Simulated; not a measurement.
# CoCl: the cost of one run

Computed with an electronic-structure code (DFT PBE, scalar-relativistic, plane waves, PAW, unless a step's input says otherwise).

1 further run of the same task is left out (set aside as unsound or not needed).

## (1) The system as given

It takes space group R3m (No. 160, trigonal). Conventional cell: a = 9.575 Å, b = 9.575 Å, c = 3.142 Å, α = 90.00°, β = 90.00°, γ = 120.00°. Ni (site symmetry m) has 5 S at 2.25 to 2.36 Å and 2 Ni at 2.53 Å as nearest neighbours. Around S (site symmetry m) lie 5 Ni at 2.25 to 2.36 Å.

Structure file:

```
CELL_PARAMETERS angstrom
4.78760 2.76412 1.04731
-4.78760 2.76412 1.04731
0.00000 -5.52824 1.04731
ATOMIC_POSITIONS crystal
Ni 0.66008 0.39589 0.39589
Ni 0.39589 0.39589 0.66008
Ni 0.39589 0.66008 0.39589
S 0.78367 0.11995 0.11995
S 0.11995 0.11995 0.78367
S 0.11995 0.78367 0.11995
```

It goes back to an entry of the Materials Project.

It is the result of an earlier relaxation at this level (volume 13.86 Å³/atom; gap on the mesh: none (metal)).

## (2) Ni → Co, S → Cl: the starting cell

CoCl starts from the relaxed positions of NiS, with all lengths scaled by 0.997, a guess from tabulated radii. Atoms that may carry a moment start with parallel spins.

## (3) Probe: one point at the start (CoCl)

input.yaml reads:

```yaml
crystal:
  lattice:
    - [4.7738653271, 2.7561924317, 1.0443053553]
    - [-4.7738653271, 2.7561924317, 1.0443053553]
    - [0.0, -5.5123848634, 1.0443053554]
  atoms:
    - { symbol: Co, position: [0.6600763455, 0.3958857018, 0.3958857018], spin: 3.0 }
    - { symbol: Co, position: [0.3958857018, 0.3958857018, 0.6600763455], spin: 3.0 }
    - { symbol: Co, position: [0.3958857018, 0.6600763455, 0.3958857018], spin: 3.0 }
    - { symbol: Cl, position: [0.7836676902, 0.1199537871, 0.1199537871] }
    - { symbol: Cl, position: [0.1199537871, 0.1199537871, 0.7836676902] }
    - { symbol: Cl, position: [0.1199537871, 0.7836676902, 0.1199537871] }
basis:
  ecutwfc: 420
kpoints:
  mp_grid: { grid: [6, 6, 6] }
hamiltonian:
  xc: pbe
scf:
  occupations: { method: gaussian, width: 0.1 }
  lower_state_search: "off"
output:
  forces: true
  stress: true
  eigenvalues: true
  populations: true
magnetization:
  spin_polarized: true
```

Q: Estimate wall time and peak memory on 1 thread of an x86-64 CPU, shared host.

About 25 s, with a peak of 0.55 GiB.
